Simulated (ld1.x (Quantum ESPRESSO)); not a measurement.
**A PAW potential for beryllium, from input to tests**

Do these settings give a usable potential? It is generated, then checked for transferability, scattering, ghosts and hardness.

Method: ld1.x (Quantum ESPRESSO) 7.5, PBE, scalar-relativistic.

### 1 The design

Typed settings, in words:

* element: beryllium (Be, Z = 4)
* type: PAW
* frozen core: [He]
* valence charge: 2
* reference configuration: 2s2 2p0
* partial waves: 2s (bound): rcut 1.20, rcutus 1.65 bohr; 2s channel at 2.5 Ry: rcut 1.20, rcutus 1.65 bohr; 2p (bound, empty): rcut 2.60, rcutus 3.30 bohr; 2p channel at 1.05 Ry: rcut 2.60, rcutus 3.30 bohr; 3d channel at 0.45 Ry: rcut 2.05, rcutus 2.40 bohr
* local potential: all-electron potential smoothed inside 2.20 bohr (lloc = -1)
* core correction: a·sin(br)/r model core, default radius (core density twice the valence density)
* augmentation charge: PSQ, inside the norm-conserving radii

An earlier all-electron run gives the scale for the radii.

All-electron outer shells of the reference configuration (PBE, scalar-relativistic, ld1.x):

| shell | level (eV) | outermost node (bohr) | outermost maximum (bohr) |
| --- | --- | --- | --- |
| 1s | -106.21 | – | 0.27 |
| 2s | -5.61 | 0.59 | 2.04 |
| 2p | -2.02 | – | 2.28 |

### 2 Generating the potential

File Be.in:

```
 &input
   title='Be', zed=4., rel=1, dft='PBE', iswitch=3,
   config='[He] 2s2 2p0 3d-2',
   nld=3, rlderiv=3.60, eminld=-2.0, emaxld=5.0, deld=0.02
 /
 &inputp
   pseudotype=3, lpaw=.true., tm=.true., lloc=-1, rcloc=2.20,
   nlcc=.true.,
   which_augfun='PSQ', rmatch_augfun_nc=.true.,
   file_pseudopw='Be.UPF', file_wfcaegen='ae.wfc', file_wfcncgen='nc.wfc', file_beta='beta', file_chi='chi', file_wfcusgen='us.wfc'
 /
5
2S  1  0   2.00   0.00  1.20  1.65  0.0
2S  1  0   0.00   2.50  1.20  1.65  0.0
2P  2  1   0.00   0.00  2.60  3.30  0.0
2P  2  1   0.00   1.05  2.60  3.30  0.0
3D  3  2  -2.00   0.45  2.05  2.40  0.0
 &test
   configts(1)='2s2 2p0'
 /
```

Command:

```
ld1.x < Be.in > Be.out
```

The output, Be.out (without the banner and most projector matrices):

```text
     Program LD1 v.7.5

     !!!!!!!!!!!!!!!!!!! WARNING !!!!!!!!!!!!!!!!!!!!!!!
     Message from routine ld1_readin:
     US requires at least two energies per channel 3D
     !!!!!!!!!!!!!!!!!!!!!!!!!!!!!!!!!!!!!!!!!!!!!!!!!!!
     --------------------------- All-electron run ----------------------------

     Be
     scalar relativistic calculation

     atomic number is  4.00
     dft =PBE   lsd =0 sic =0 latt =0  beta=0.20 tr2=1.0E-14
     Exchange-correlation= PBE
                           (   1   4   3   4   0   0   0)
     mesh =1041 r(mesh) = 100.85720 a.u. xmin = -7.00 dx = 0.01250
     1 Ry =  13.60569312 eV, c = 137.03599908

     n l     nl                  e(Ry)          e(Ha)          e(eV)
     1 0     1S 1( 2.00)        -7.8065        -3.9033      -106.2130
     2 0     2S 1( 2.00)        -0.4123        -0.2062        -5.6098
     2 1     2P 1( 0.00)        -0.1484        -0.0742        -2.0185

     final scf error:  5.8E-15 reached in  21 iterations

     Etot =     -29.265949 Ry,     -14.632974 Ha,    -398.183518 eV

     Ekin =      29.133169 Ry,      14.566584 Ha,     396.376955 eV
     Encl =     -67.300390 Ry,     -33.650195 Ha,    -915.668457 eV
     Eh   =      14.340977 Ry,       7.170488 Ha,     195.118930 eV
     Exc  =      -5.439704 Ry,      -2.719852 Ha,     -74.010946 eV

     normalization and overlap integrals

     s(1S/1S) =  1.000000  <r> =   0.4208  <r2> =    0.2416  r(max) =   0.2661
     s(2S/2S) =  1.000000  <r> =   2.6034  <r2> =    8.1460  r(max) =   2.0415
     s(2P/2P) =  1.000000  <r> =   3.2186  <r2> =   13.2412  r(max) =   2.2846

     ------------------------ End of All-electron run ------------------------

     --------------------- Generating PAW atomic setup --------------------

      Generating local potential from pseudized AE potential:
      Matching radius rcloc =   2.2000

      Local pseudo, rcloc= 2.201 Estimated cut-off energy=     4.87 Ry

      Computing core charge for nlcc:

       r > 0.96 : true rho core
       r < 0.96 : rho core = a sin(br)/r    a=   0.84  b=   2.77

      Integrated core pseudo-charge :   0.39
      Wfc-us  2S rcutus= 1.630  Estimated cut-off energy=    15.88 Ry
      Wfc-us  2S rcutus= 1.630  Estimated cut-off energy=    21.62 Ry
      Wfc-us  2P rcutus= 3.283  Estimated cut-off energy=     7.19 Ry
      Wfc-us  2P rcutus= 3.283  Estimated cut-off energy=    15.16 Ry
      Wfc-us  3D rcutus= 2.372  Estimated cut-off energy=    18.49 Ry

     Required augmentation: PSQ   radius:    3.300000

     Q pseudized with Bessel functions
     Expected ecutrho=     165.2446 due to l1=  0   l2=  2

     Estimated PAW energy =   -6.543982 Ryd

     The PAW screened D coefficients
     0.20155     0.31230     0.00000     0.00000     0.00000
     0.31230     0.47399     0.00000     0.00000     0.00000
     0.00000     0.00000    -0.07573    -0.01834     0.00000
     0.00000     0.00000    -0.01834    -0.50794     0.00000
     0.00000     0.00000     0.00000     0.00000    -0.00933

     The PAW descreened D coefficients (US)
     0.22733     0.31994     0.00000     0.00000     0.00000
     0.31994     0.44065     0.00000     0.00000     0.00000
     0.00000     0.00000     0.13763    -0.04133     0.00000
     0.00000     0.00000    -0.04133     1.31830     0.00000
     0.00000     0.00000     0.00000     0.00000    -0.01181

     ------------------- End of pseudopotential generation -------------------

     [... the all-electron block is printed once more ...]


     Computing logarithmic derivative in   3.60555
     Computing logarithmic derivative in   3.60555
     Computing the partial wave expansion
     R is outside the sphere for l=    0 j= 0.00
     R is outside the sphere for l=    0 j= 0.00
     R is outside the sphere for l=    1 j= 0.00
     R is outside the sphere for l=    1 j= 0.00
     R is outside the sphere for l=    2 j= 0.00

     ---------------------- Testing the pseudopotential ----------------------

     Be
     scalar relativistic calculation

     atomic number is  4.00   valence charge is  2.00
     dft = SLA  PW   PBX  PBC   lsd =0 sic =0 latt =0  beta=0.20 tr2=1.0E-14
     mesh =1041 r(mesh) = 100.85720 xmin = -7.00 dx = 0.01250

     n l     nl             e AE (Ry)        e PS (Ry)    De AE-PS (Ry)
     1 0     2S   1( 2.00)       -0.41231       -0.41231        0.00000
     2 1     2P   1( 0.00)       -0.14836       -0.14836        0.00000

     eps = 1.7E-16  iter =  3

     Etot =     -29.265949 Ry,     -14.632974 Ha,    -398.183518 eV
     Etotps =    -6.543984 Ry,      -3.271992 Ha,     -89.035441 eV

     Ekin =       2.257347 Ry,       1.128674 Ha,      30.712777 eV
     Encl =      -4.758825 Ry,      -2.379412 Ha,     -64.747107 eV
     Ehrt =       1.397197 Ry,       0.698598 Ha,      19.009833 eV
     Ecxc =      -5.439704 Ry,      -2.719852 Ha,     -74.010944 eV
     (Ecc =      -0.299291 Ry,      -0.149645 Ha,      -4.072057 eV)

     ---------------------- End of pseudopotential test ----------------------
```

Wall time 1.2 s (1 thread of Neoverse-V2, shared host). (Generation and the later configuration tests together.)

Partial waves on a coarse radial grid (AE all-electron, PS pseudo):

| r (bohr) | 2s AE | 2s PS |
| --- | --- | --- |
| 0.165 | -0.2440 | 0.0494 |
| 0.330 | -0.2152 | 0.1022 |
| 0.495 | -0.0894 | 0.1609 |
| 0.660 | 0.0600 | 0.2263 |
| 0.825 | 0.2022 | 0.2973 |
| 0.990 | 0.3248 | 0.3712 |
| 1.155 | 0.4249 | 0.4434 |
| 1.320 | 0.5042 | 0.5090 |
| 1.485 | 0.5629 | 0.5633 |
| 1.650 | 0.6029 | 0.6029 |
| 1.815 | 0.6267 | 0.6267 |
| 1.980 | 0.6367 | 0.6367 |
| 2.145 | 0.6355 | 0.6355 |
| 2.310 | 0.6254 | 0.6254 |
| 2.475 | 0.6083 | 0.6083 |
| 2.640 | 0.5860 | 0.5860 |
| 2.805 | 0.5600 | 0.5600 |
| 2.970 | 0.5316 | 0.5316 |
| 3.135 | 0.5016 | 0.5016 |
| 3.300 | 0.4711 | 0.4711 |
| 3.465 | 0.4406 | 0.4406 |
| 3.630 | 0.4105 | 0.4105 |
| 3.795 | 0.3814 | 0.3814 |
| 3.960 | 0.3534 | 0.3534 |
| 4.125 | 0.3267 | 0.3267 |
| 4.290 | 0.3014 | 0.3014 |

### 3 Testing the new file in other configurations

File Be.test.in:

```
 &input
   title='Be', zed=4., rel=1, dft='PBE', iswitch=2,
   config='[He] 2s2 2p0 3d-2'
 /
 &test
   file_pseudo='Be.UPF', nconf=6,
   configts(1)='2s2 2p0',
   configts(2)='2s1 2p0',
   configts(3)='2s1.5 2p0',
   configts(4)='2s1 2p1',
   configts(5)='2s0 2p2',
   configts(6)='2s0 2p1'
 /
```

Command:

```
ld1.x < Be.test.in > Be.test.out
```

Be.test.out, the pseudopotential blocks:

```text
     ---------------------- Testing the pseudopotential ----------------------

     Be
     scalar relativistic calculation

     atomic number is  4.00   valence charge is  2.00
     dft =SLA  PW   PBX  PBC   lsd =0 sic =0 latt =0  beta=0.20 tr2=1.0E-14
     mesh =1041 r(mesh) = 100.85720 xmin = -7.00 dx = 0.01250

     n l     nl             e AE (Ry)        e PS (Ry)    De AE-PS (Ry)
     1 0     2S   1( 2.00)       -0.41231       -0.41231        0.00000
     2 1     2P   1( 0.00)       -0.14836       -0.14836        0.00000

     eps = 1.7E-16  iter =  3

     Etot =     -29.265949 Ry,     -14.632974 Ha,    -398.183519 eV
     Etotps =    -6.543984 Ry,      -3.271992 Ha,     -89.035441 eV

     Ekin =       2.257347 Ry,       1.128674 Ha,      30.712777 eV
     Encl =      -4.758825 Ry,      -2.379412 Ha,     -64.747107 eV
     Ehrt =       1.397197 Ry,       0.698598 Ha,      19.009833 eV
     Ecxc =      -5.439704 Ry,      -2.719852 Ha,     -74.010944 eV
     (Ecc =      -0.299291 Ry,      -0.149645 Ha,      -4.072057 eV)

     ---------------------- End of pseudopotential test ----------------------

     ---------------------- Testing the pseudopotential ----------------------

     Be
     scalar relativistic calculation

     atomic number is  4.00   valence charge is  2.00
     dft =SLA  PW   PBX  PBC   lsd =0 sic =0 latt =0  beta=0.20 tr2=1.0E-14
     mesh =1041 r(mesh) = 100.85720 xmin = -7.00 dx = 0.01250

     n l     nl             e AE (Ry)        e PS (Ry)    De AE-PS (Ry)
     1 0     2S   1( 1.00)       -1.00697       -1.00722        0.00025
     2 1     2P   1( 0.00)       -0.71855       -0.71879        0.00024

     eps = 1.9E-16  iter =  6

     Etot =     -28.563987 Ry,     -14.281994 Ha,    -388.632847 eV
     Etotps =    -5.841938 Ry,      -2.920969 Ha,     -79.483615 eV
     dEtot_ae =       0.701961 Ry
     dEtot_ps =       0.702046 Ry,   Delta E=      -0.000085 Ry

     Ekin =       1.517445 Ry,       0.758723 Ha,      20.645897 eV
     Encl =      -2.769326 Ry,      -1.384663 Ha,     -37.678603 eV
     Ehrt =       0.395428 Ry,       0.197714 Ha,       5.380071 eV
     Ecxc =      -4.985485 Ry,      -2.492743 Ha,     -67.830980 eV
     (Ecc =      -0.299291 Ry,      -0.149645 Ha,      -4.072057 eV)

     ---------------------- End of pseudopotential test ----------------------

     ---------------------- Testing the pseudopotential ----------------------

     Be
     scalar relativistic calculation

     atomic number is  4.00   valence charge is  2.00
     dft =SLA  PW   PBX  PBC   lsd =0 sic =0 latt =0  beta=0.20 tr2=1.0E-14
     mesh =1041 r(mesh) = 100.85720 xmin = -7.00 dx = 0.01250

     n l     nl             e AE (Ry)        e PS (Ry)    De AE-PS (Ry)
     1 0     2S   1( 1.50)       -0.69809       -0.69814        0.00005
     2 1     2P   1( 0.00)       -0.41669       -0.41678        0.00008

     eps = 6.1E-17  iter =  6

     Etot =     -28.989532 Ry,     -14.494766 Ha,    -394.422676 eV
     Etotps =    -6.267555 Ry,      -3.133777 Ha,     -85.274424 eV
     dEtot_ae =       0.276417 Ry
     dEtot_ps =       0.276430 Ry,   Delta E=      -0.000013 Ry

     Ekin =       1.972036 Ry,       0.986018 Ha,      26.830911 eV
     Encl =      -3.857962 Ry,      -1.928981 Ha,     -52.490241 eV
     Ehrt =       0.839918 Ry,       0.419959 Ha,      11.427663 eV
     Ecxc =      -5.221546 Ry,      -2.610773 Ha,     -71.042757 eV
     (Ecc =      -0.299291 Ry,      -0.149645 Ha,      -4.072057 eV)

     ---------------------- End of pseudopotential test ----------------------

     ---------------------- Testing the pseudopotential ----------------------

     Be
     scalar relativistic calculation

     atomic number is  4.00   valence charge is  2.00
     dft =SLA  PW   PBX  PBC   lsd =0 sic =0 latt =0  beta=0.20 tr2=1.0E-14
     mesh =1041 r(mesh) = 100.85720 xmin = -7.00 dx = 0.01250

     n l     nl             e AE (Ry)        e PS (Ry)    De AE-PS (Ry)
     1 0     2S   1( 1.00)       -0.45311       -0.45303       -0.00008
     2 1     2P   1( 1.00)       -0.18631       -0.18631       -0.00000

     eps = 7.3E-15  iter =  8

     Etot =     -29.000445 Ry,     -14.500222 Ha,    -394.571149 eV
     Etotps =    -6.278541 Ry,      -3.139271 Ha,     -85.423905 eV
     dEtot_ae =       0.265504 Ry
     dEtot_ps =       0.265443 Ry,   Delta E=       0.000061 Ry

     Ekin =       1.936288 Ry,       0.968144 Ha,      26.344547 eV
     Encl =      -4.166314 Ry,      -2.083157 Ha,     -56.685586 eV
     Ehrt =       1.297756 Ry,       0.648878 Ha,      17.656869 eV
     Ecxc =      -5.346272 Ry,      -2.673136 Ha,     -72.739735 eV
     (Ecc =      -0.299291 Ry,      -0.149645 Ha,      -4.072057 eV)

     ---------------------- End of pseudopotential test ----------------------

     ---------------------- Testing the pseudopotential ----------------------

     Be
     scalar relativistic calculation

     atomic number is  4.00   valence charge is  2.00
     dft =SLA  PW   PBX  PBC   lsd =0 sic =0 latt =0  beta=0.20 tr2=1.0E-14
     mesh =1041 r(mesh) = 100.85720 xmin = -7.00 dx = 0.01250

     n l     nl             e AE (Ry)        e PS (Ry)    De AE-PS (Ry)
     1 0     2S   1( 0.00)       -0.48384       -0.48487        0.00103
     2 1     2P   1( 2.00)       -0.21601       -0.21581       -0.00020

     eps = 6.1E-15  iter = 10

     Etot =     -28.732990 Ry,     -14.366495 Ha,    -390.932239 eV
     Etotps =    -6.010736 Ry,      -3.005368 Ha,     -81.780232 eV
     dEtot_ae =       0.532959 Ry
     dEtot_ps =       0.533248 Ry,   Delta E=      -0.000289 Ry

     Ekin =       1.601752 Ry,       0.800876 Ha,      21.792947 eV
     Encl =      -3.570377 Ry,      -1.785188 Ha,     -48.577449 eV
     Ehrt =       1.223078 Ry,       0.611539 Ha,      16.640818 eV
     Ecxc =      -5.265189 Ry,      -2.632595 Ha,     -71.636548 eV
     (Ecc =      -0.299291 Ry,      -0.149645 Ha,      -4.072057 eV)

     ---------------------- End of pseudopotential test ----------------------

     ---------------------- Testing the pseudopotential ----------------------

     Be
     scalar relativistic calculation

     atomic number is  4.00   valence charge is  2.00
     dft =SLA  PW   PBX  PBC   lsd =0 sic =0 latt =0  beta=0.20 tr2=1.0E-14
     mesh =1041 r(mesh) = 100.85720 xmin = -7.00 dx = 0.01250

     n l     nl             e AE (Ry)        e PS (Ry)    De AE-PS (Ry)
     1 0     2S   1( 0.00)       -1.01051       -1.01308        0.00258
     2 1     2P   1( 1.00)       -0.72432       -0.72497        0.00065

     eps = 6.1E-15  iter = 13

     Etot =     -28.276661 Ry,     -14.138331 Ha,    -384.723579 eV
     Etotps =    -5.554506 Ry,      -2.777253 Ha,     -75.572900 eV
     dEtot_ae =       0.989287 Ry
     dEtot_ps =       0.989479 Ry,   Delta E=      -0.000191 Ry

     Ekin =       1.149879 Ry,       0.574940 Ha,      15.644903 eV
     Encl =      -2.160201 Ry,      -1.080100 Ha,     -29.391029 eV
     Ehrt =       0.379265 Ry,       0.189633 Ha,       5.160169 eV
     Ecxc =      -4.923449 Ry,      -2.461725 Ha,     -66.986942 eV
     (Ecc =      -0.299291 Ry,      -0.149645 Ha,      -4.072057 eV)

     ---------------------- End of pseudopotential test ----------------------
```

The tests as a table, with energies relative to 2s2 2p0. The frozen-core shift comes from a second all-electron run, not shown, with the core orbitals held at their reference shape; it is that run's ΔE less the relaxed one.

```csv
valence configuration,charge,ΔE all-electron (eV),error AE − PS (meV),frozen-core shift (meV)
2s1 2p0,+1,9.551,-1.2,+1.4
2s1.5 2p0,+0.5,3.761,-0.2,+0.2
2s1 2p1,0,3.612,+0.8,+0.6
2s0 2p2,0,7.251,-3.9,+2.2
2s0 2p1,+1,13.460,-2.6,+3.5
```

### 4 Does it scatter like the atom?

Taken from the files of the generation run. The phase is arctan(r·u′/u) with u = r·R, unwrapped, with energies in Ry. A pole is an energy at which the radial function vanishes at the test radius. The pseudo phase is shifted by a multiple of π to meet the all-electron one at the reference energy. Levels narrower than the energy grid can be missing from the poles. The last column is the largest difference on the grid between −1 and +1 Ry.

```tsv
channel	radius (bohr)	reference (Ry)	poles AE	poles PS	window around the reference with phases within 0.05 rad (Ry)	largest difference near zero (rad)
s	3.61	-0.41	-0.11, 2.87	-0.11, 2.87	below 4.9	0.000
p	3.61	-0.15	0.20, 2.67	0.20, 2.26	below 1.4	0.005
d	3.61	0.45	1.63	1.64	below 2.7	0.001
```

Phases (rad) along the scan:

| E (Ry) | p AE | p PS | d AE | d PS |
| --- | --- | --- | --- | --- |
| -2.00 | 1.364 | 1.361 | 1.384 | 1.384 |
| -1.52 | 1.328 | 1.325 | 1.360 | 1.360 |
| -1.04 | 1.261 | 1.257 | 1.325 | 1.325 |
| -0.56 | 1.061 | 1.056 | 1.264 | 1.264 |
| -0.08 | -1.060 | -1.061 | 1.129 | 1.129 |
| 0.40 | -1.699 | -1.704 | 0.579 | 0.579 |
| 0.88 | -2.025 | -2.027 | -1.096 | -1.095 |
| 1.36 | -3.686 | -3.733 | -1.483 | -1.482 |
| 1.84 | -4.487 | -4.543 | -1.624 | -1.621 |
| 2.32 | -4.648 | -4.732 | -1.751 | -1.739 |
| 2.80 | -4.732 | -4.906 | -2.047 | -1.967 |
| 3.28 | -4.804 | -5.525 | -3.828 | -3.280 |
| 3.76 | -4.910 | -7.335 | -4.477 | -4.374 |
| 4.24 | -5.244 | -7.632 | -4.613 | -4.562 |
| 4.72 | -7.157 | -7.724 | -4.678 | -4.638 |

### 5 Cutoff and ghost test in a Bessel basis

A separate test, outside the generator: the pseudo-atom's Hamiltonian at the reference potential is diagonalised in spherical Bessel functions j_l(qr) that vanish at 20 bohr, with q² up to the cutoff.

All-electron valence levels (Ry): 2s -0.4123, 2p -0.1484. The lowest levels of each channel (Ry) by cutoff; the last column sums, over occupied levels, occupation times the distance from the level at 400 Ry. A positive value at high cutoff is not a bound level.

| cutoff (Ry) | s #1 | p #1 | d #1 | f #1 | Σ f·Δε (mRy) |
| --- | --- | --- | --- | --- | --- |
| 8 | -0.4088 | -0.1483 | 0.0653 | 0.1138 | 7.0 |
| 10 | -0.4109 | -0.1483 | 0.0653 | 0.1138 | 2.9 |
| 12 | -0.4119 | -0.1484 | 0.0653 | 0.1138 | 0.9 |
| 15 | -0.4122 | -0.1484 | 0.0653 | 0.1138 | 0.2 |
| 18 | -0.4123 | -0.1484 | 0.0653 | 0.1138 | 0.1 |
| 400 | -0.4123 | -0.1484 | 0.0653 | 0.1138 | 0.0 |

The sum stays within 10 mRy from 8 Ry and within 1 mRy from 12 Ry. The sum leaves out empty levels, which can need more. Ghost test: no level below the all-electron spectrum of its channel (s, p, d, f tested).

### 6 What came out

| quantity | value |
| --- | --- |
| cutoffs for 10 and 1 mRy, occupied levels | 8 Ry and 12 Ry |
| bound ghosts | none found |
| largest test error (AE − PS) | -3.9 meV, for 2s0 2p2 |
| largest phase difference near zero energy, channels read | 0.005 rad |
| lowest eigenvalue of the overlap (Bessel basis) | 0.378 (p) |
| density cutoff estimated by the generator | 165 Ry |

What this shows: By total energies transferability is very good: the largest error is 3.9 meV on 7.3 eV, for 2s0 2p2. It counts as soft on the atom at that tolerance, with 8 Ry needed at the looser tolerance. The Bessel-basis test finds no level below the valence levels. Near zero energy the phases of the channels with partial waves agree within 0.005 rad. These are tests on the free atom; a crystal test is still owed.
